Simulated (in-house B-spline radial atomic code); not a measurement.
# Excitations of Fm⁷⁰⁺ as exact exchange is dialled in, part 2 of 2

Aim: follow the lowest excitations, the threshold and the polarisability of Fm⁷⁰⁺ as the share of exact exchange in a PBE hybrid goes from none to all.

Computed with the in-house B-spline radial atomic code; linear response of a closed shell, each method with its own adiabatic kernel; spin-free one-electron X2C, finite nucleus; B-spline basis; no spin-orbit coupling, no double excitations; only terms of natural parity, (−1)^L, with L up to 3 are computed. Rows of excitations, here in order of energy, give L, multiplicity, 0 for full response or 1 for Tamm-Dancoff, hole, particle, weight of that channel, energy (hartree) and multipole strength; threshold is minus the highest occupied level of the method. polarisability lists the dipole (1), quadrupole (2) and octupole (3) values; f_sum adds the dipole strengths of the shells that respond, at most the outer three principal shells; real and imaginary give α at real and imaginary frequencies.

### Step 7. 50 % exact exchange

Settings of the run:

```ini
Z = 100
electrons = 30.0
configuration = [Ar] 3d10 4s2
hamiltonian = x2c
method = pbeh
box_radius = 2.0
exact_exchange_fraction = 0.5
rms_radius = 5.885171946257791
intervals = 61
```

From the record:

```text
{
  "status": "converged",
  "c6 [hartree bohr^6]": 0.0003669426,
  "f_sum": 27.1669,
  "excitations": [
    [1, 3, 0, "4s", "4p", 1.0, 19.2092, 0.0],
    [1, 3, 1, "4s", "4p", 1.0, 19.218, 0.0],
    [1, 1, 0, "4s", "4p", 0.999, 20.6428, 1.6451],
    [1, 1, 1, "4s", "4p", 1.0, 20.6872, 1.754],
    [2, 3, 0, "4s", "4d", 1.0, 35.903, 0.0],
    [2, 3, 1, "4s", "4d", 1.0, 35.9054, 0.0],
    [2, 1, 0, "4s", "4d", 1.0, 36.5599, 0.15637],
    [2, 1, 1, "4s", "4d", 1.0, 36.5642, 0.15823],
    [3, 3, 0, "4s", "4f", 1.0, 47.5753, 0.0],
    [3, 3, 1, "4s", "4f", 1.0, 47.5775, 0.0],
    [3, 1, 0, "4s", "4f", 1.0, 47.9091, 0.010147],
    [3, 1, 1, "4s", "4f", 1.0, 47.9097, 0.010161],
    "... 84 more rows left out ..."
  ],
  "polarisability [au]": {"1": 0.004343878, "2": 0.0001379993, "3": 7.48106e-06},
  "threshold [hartree]": 211.6455,
  "highest [hartree]": ["4s", -211.6455],
  "lowest_empty [hartree]": -190.5092,
  "orbital_gaps [hartree]": {"4s-5s": 85.99762, "4s-4p": 21.13633, "4s-4d": 37.84086, "4s-4f": 49.58427}
}
```

It took 0.6 s on 1 thread of Intel Xeon 6975P-C (Granite Rapids), shared host; peak memory 0.14 GiB.

The first dipole-allowed state is 4s→4p ¹P, 561.72 eV (f = 1.65). Without spin-orbit coupling the levels of so heavy an atom are a model. α = 0.004344 bohr³.

### Step 8. 60 % exact exchange

The settings differ from step 7 so:

```diff
@@ -6,3 +6,3 @@
 box_radius = 2.0
-exact_exchange_fraction = 0.5
+exact_exchange_fraction = 0.6
 rms_radius = 5.885171946257791
```

From the record:

```text
{
  "status": "converged",
  "c6 [hartree bohr^6]": 0.0003684527,
  "f_sum": 27.167,
  "excitations": [
    [1, 3, 0, "4s", "4p", 1.0, 19.1714, 0.0],
    [1, 3, 1, "4s", "4p", 1.0, 19.1815, 0.0],
    [1, 1, 0, "4s", "4p", 0.999, 20.6078, 1.6458],
    [1, 1, 1, "4s", "4p", 1.0, 20.6507, 1.7516],
    [2, 3, 0, "4s", "4d", 1.0, 35.914, 0.0],
    [2, 3, 1, "4s", "4d", 1.0, 35.9164, 0.0],
    [2, 1, 0, "4s", "4d", 1.0, 36.5707, 0.1565],
    [2, 1, 1, "4s", "4d", 1.0, 36.5752, 0.15839],
    [3, 3, 0, "4s", "4f", 1.0, 47.5828, 0.0],
    [3, 3, 1, "4s", "4f", 1.0, 47.5851, 0.0],
    [3, 1, 0, "4s", "4f", 1.0, 47.9164, 0.010149],
    [3, 1, 1, "4s", "4f", 1.0, 47.9172, 0.010167],
    "... 84 more rows left out ..."
  ],
  "polarisability [au]": {"1": 0.004358235, "2": 0.0001380098, "3": 7.481692e-06},
  "threshold [hartree]": 211.7595,
  "highest [hartree]": ["4s", -211.7595],
  "lowest_empty [hartree]": -190.349,
  "orbital_gaps [hartree]": {"4s-5s": 86.22826, "4s-4p": 21.41055, "4s-4d": 38.16213, "4s-4f": 49.91956}
}
```

It took 0.6 s on 1 thread of Intel Xeon 6975P-C (Granite Rapids), shared host; peak memory 0.14 GiB.

Lowest ¹P state: 4s→4p ¹P at 560.77 eV, oscillator strength 1.65. Without spin-orbit coupling the levels of so heavy an atom are a model. α = 0.004358 bohr³.

### Step 9. 70 % exact exchange

The settings differ from step 8 so:

```diff
@@ -6,3 +6,3 @@
 box_radius = 2.0
-exact_exchange_fraction = 0.6
+exact_exchange_fraction = 0.7
 rms_radius = 5.885171946257791
```

From the record:

```text
{
  "status": "converged",
  "c6 [hartree bohr^6]": 0.000369976,
  "f_sum": 27.167,
  "excitations": [
    [1, 3, 0, "4s", "4p", 1.0, 19.1336, 0.0],
    [1, 3, 1, "4s", "4p", 1.0, 19.145, 0.0],
    [1, 1, 0, "4s", "4p", 0.999, 20.5727, 1.6464],
    [1, 1, 1, "4s", "4p", 1.0, 20.6142, 1.7492],
    [2, 3, 0, "4s", "4d", 1.0, 35.925, 0.0],
    [2, 3, 1, "4s", "4d", 1.0, 35.9274, 0.0],
    [2, 1, 0, "4s", "4d", 1.0, 36.5815, 0.15663],
    [2, 1, 1, "4s", "4d", 1.0, 36.5862, 0.15855],
    [3, 3, 0, "4s", "4f", 1.0, 47.5903, 0.0],
    [3, 3, 1, "4s", "4f", 1.0, 47.5927, 0.0],
    [3, 1, 0, "4s", "4f", 1.0, 47.9238, 0.010151],
    [3, 1, 1, "4s", "4f", 1.0, 47.9248, 0.010173],
    [0, 3, 0, "4s", "5s", 1.0, 84.6503, 0.0],
    [0, 3, 1, "4s", "5s", 1.0, 84.6507, 0.0],
    [0, 1, 0, "4s", "5s", 1.0, 85.0411, 0.0],
    [0, 1, 1, "4s", "5s", 1.0, 85.0469, 0.0],
    "... 80 more rows left out ..."
  ],
  "polarisability [au]": {"1": 0.004372695, "2": 0.0001380203, "3": 7.482329e-06},
  "threshold [hartree]": 211.8735,
  "highest [hartree]": ["4s", -211.8735],
  "lowest_empty [hartree]": -190.189,
  "orbital_gaps [hartree]": {"4s-5s": 86.45866, "4s-4p": 21.68454, "4s-4d": 38.48314, "4s-4f": 50.25467}
}
```

Wall time 0.6 s (1 thread of Intel Xeon 6975P-C (Granite Rapids), shared host); peak memory 0.14 GiB.

Lowest ¹P state: 4s→4p ¹P at 559.81 eV, oscillator strength 1.65. Without spin-orbit coupling the levels of so heavy an atom are a model. α = 0.004373 bohr³.

### Step 10. 80 % exact exchange

The settings differ from step 9 so:

```diff
@@ -6,3 +6,3 @@
 box_radius = 2.0
-exact_exchange_fraction = 0.7
+exact_exchange_fraction = 0.8
 rms_radius = 5.885171946257791
```

From the record:

```text
{
  "status": "converged",
  "c6 [hartree bohr^6]": 0.0003715125,
  "f_sum": 27.167,
  "excitations": [
    [1, 3, 0, "4s", "4p", 1.0, 19.0957, 0.0],
    [1, 3, 1, "4s", "4p", 1.0, 19.1086, 0.0],
    [1, 1, 0, "4s", "4p", 0.999, 20.5375, 1.6471],
    [1, 1, 1, "4s", "4p", 1.0, 20.5778, 1.7467],
    [2, 3, 0, "4s", "4d", 1.0, 35.9361, 0.0],
    [2, 3, 1, "4s", "4d", 1.0, 35.9385, 0.0],
    [2, 1, 0, "4s", "4d", 1.0, 36.5923, 0.15675],
    [2, 1, 1, "4s", "4d", 1.0, 36.5972, 0.1587],
    [3, 3, 0, "4s", "4f", 1.0, 47.5978, 0.0],
    [3, 3, 1, "4s", "4f", 1.0, 47.6004, 0.0],
    [3, 1, 0, "4s", "4f", 1.0, 47.9311, 0.010153],
    [3, 1, 1, "4s", "4f", 1.0, 47.9324, 0.010179],
    [0, 3, 0, "4s", "5s", 1.0, 84.639, 0.0],
    [0, 3, 1, "4s", "5s", 1.0, 84.6395, 0.0],
    [0, 1, 0, "4s", "5s", 1.0, 85.0299, 0.0],
    [0, 1, 1, "4s", "5s", 1.0, 85.0356, 0.0],
    "... 80 more rows left out ..."
  ],
  "polarisability [au]": {"1": 0.004387258, "2": 0.0001380308, "3": 7.482971e-06},
  "threshold [hartree]": 211.9874,
  "highest [hartree]": ["4s", -211.9874],
  "lowest_empty [hartree]": -190.0291,
  "orbital_gaps [hartree]": {"4s-5s": 86.68882, "4s-4p": 21.95831, "4s-4d": 38.8039, "4s-4f": 50.58959}
}
```

It took 0.6 s on 1 thread of Intel Xeon 6975P-C (Granite Rapids), shared host; peak memory 0.14 GiB.

The first dipole-allowed state is 4s→4p ¹P, 558.85 eV (f = 1.65). Without spin-orbit coupling the levels of so heavy an atom are a model. α = 0.004387 bohr³.

### Step 11. 90 % exact exchange

The settings differ from step 10 so:

```diff
@@ -6,3 +6,3 @@
 box_radius = 2.0
-exact_exchange_fraction = 0.8
+exact_exchange_fraction = 0.9
 rms_radius = 5.885171946257791
```

From the record:

```text
{
  "status": "converged",
  "c6 [hartree bohr^6]": 0.0003730624,
  "f_sum": 27.1671,
  "excitations": [
    [1, 3, 0, "4s", "4p", 1.0, 19.0576, 0.0],
    [1, 3, 1, "4s", "4p", 1.0, 19.0721, 0.0],
    [1, 1, 0, "4s", "4p", 0.999, 20.5023, 1.6477],
    [1, 1, 1, "4s", "4p", 1.0, 20.5414, 1.7443],
    [2, 3, 0, "4s", "4d", 1.0, 35.9471, 0.0],
    [2, 3, 1, "4s", "4d", 1.0, 35.9496, 0.0],
    [2, 1, 0, "4s", "4d", 1.0, 36.6032, 0.15688],
    [2, 1, 1, "4s", "4d", 1.0, 36.6082, 0.15886],
    "... 88 more rows left out ..."
  ],
  "polarisability [au]": {"1": 0.004401926, "2": 0.0001380412, "3": 7.483617e-06},
  "threshold [hartree]": 212.1012,
  "highest [hartree]": ["4s", -212.1012],
  "lowest_empty [hartree]": -189.8693,
  "orbital_gaps [hartree]": {"4s-5s": 86.91876, "4s-4p": 22.23185, "4s-4d": 39.12441, "4s-4f": 50.92433}
}
```

It took 0.6 s on 1 thread of Intel Xeon 6975P-C (Granite Rapids), shared host; peak memory 0.14 GiB.

Lowest ¹P state: 4s→4p ¹P at 557.90 eV, oscillator strength 1.65. Without spin-orbit coupling the levels of so heavy an atom are a model. α = 0.004402 bohr³.

### Step 12. 100 % exact exchange

The settings differ from step 11 so:

```diff
@@ -6,3 +6,3 @@
 box_radius = 2.0
-exact_exchange_fraction = 0.9
+exact_exchange_fraction = 1.0
 rms_radius = 5.885171946257791
```

From the record:

```text
{
  "status": "converged",
  "c6 [hartree bohr^6]": 0.0003746259,
  "f_sum": 27.1671,
  "excitations": [
    [1, 3, 0, "4s", "4p", 1.0, 19.0195, 0.0],
    [1, 3, 1, "4s", "4p", 1.0, 19.0357, 0.0],
    [1, 1, 0, "4s", "4p", 0.999, 20.467, 1.6483],
    [1, 1, 1, "4s", "4p", 1.0, 20.5049, 1.7418],
    [2, 3, 0, "4s", "4d", 1.0, 35.9581, 0.0],
    [2, 3, 1, "4s", "4d", 1.0, 35.9606, 0.0],
    [2, 1, 0, "4s", "4d", 1.0, 36.6141, 0.15701],
    [2, 1, 1, "4s", "4d", 1.0, 36.6193, 0.15902],
    [3, 3, 0, "4s", "4f", 1.0, 47.6128, 0.0],
    [3, 3, 1, "4s", "4f", 1.0, 47.6158, 0.0],
    [3, 1, 0, "4s", "4f", 1.0, 47.9458, 0.010157],
    [3, 1, 1, "4s", "4f", 1.0, 47.9476, 0.010191],
    [0, 3, 0, "4s", "5s", 1.0, 84.6162, 0.0],
    [0, 3, 1, "4s", "5s", 1.0, 84.6168, 0.0],
    [0, 1, 0, "4s", "5s", 1.0, 85.0074, 0.0],
    [0, 1, 1, "4s", "5s", 1.0, 85.013, 0.0],
    "... 80 more rows left out ..."
  ],
  "polarisability [au]": {"1": 0.0044167, "2": 0.0001380516, "3": 7.484268e-06},
  "threshold [hartree]": 212.2149,
  "highest [hartree]": ["4s", -212.2149],
  "lowest_empty [hartree]": -189.7098,
  "orbital_gaps [hartree]": {"4s-5s": 87.14845, "4s-4p": 22.50517, "4s-4d": 39.44467, "4s-4f": 51.25888}
}
```

It took 0.6 s on 1 thread of Intel Xeon 6975P-C (Granite Rapids), shared host; peak memory 0.14 GiB.

The first dipole-allowed state is 4s→4p ¹P, 556.93 eV (f = 1.65). Without spin-orbit coupling the levels of so heavy an atom are a model. α = 0.004417 bohr³.

### Step 13. Results

The summary covers parts 1 to 2.

| run | threshold (eV) | 4s→4p ¹P (eV) | 4s→4p ³P, Tamm-Dancoff (eV) | α (bohr³) | C6 (hartree bohr⁶) | time |
| --- | --- | --- | --- | --- | --- | --- |
| 0 % exact exchange | 5743.6 | 566.45 | 527.92 | 0.004274 | 0.0003596 | 0.4 s |
| 10 % exact exchange | 5746.7 | 565.51 | 526.92 | 0.004287 | 0.0003610 | 0.6 s |
| 20 % exact exchange | 5749.9 | 564.57 | 525.93 | 0.004301 | 0.0003625 | 0.6 s |
| 30 % exact exchange | 5753.0 | 563.62 | 524.93 | 0.004315 | 0.0003640 | 0.6 s |
| 40 % exact exchange | 5756.1 | 562.67 | 523.94 | 0.004330 | 0.0003654 | 0.6 s |
| 50 % exact exchange | 5759.2 | 561.72 | 522.95 | 0.004344 | 0.0003669 | 0.6 s |
| 60 % exact exchange | 5762.3 | 560.77 | 521.95 | 0.004358 | 0.0003685 | 0.6 s |
| 70 % exact exchange | 5765.4 | 559.81 | 520.96 | 0.004373 | 0.0003700 | 0.6 s |
| 80 % exact exchange | 5768.5 | 558.85 | 519.97 | 0.004387 | 0.0003715 | 0.6 s |
| 90 % exact exchange | 5771.6 | 557.90 | 518.98 | 0.004402 | 0.0003731 | 0.6 s |
| 100 % exact exchange | 5774.7 | 556.93 | 517.99 | 0.004417 | 0.0003746 | 0.6 s |

**Reading.** From 0 % exact exchange to 100 % exact exchange the threshold goes from 5743.6 to 5774.7 eV and α from 0.00427 to 0.00442 bohr³. 4s→4p ¹P moves from 566.45 eV (0 % exact exchange) to 556.93 eV (100 % exact exchange). 4s→4p ³P moves from 527.92 eV (0 % exact exchange) to 517.99 eV (100 % exact exchange). Exact exchange removes self-interaction, which deepens the highest level. Spin-orbit coupling, absent here, splits and mixes these terms strongly in an ion this highly charged, so they need not match single real levels.
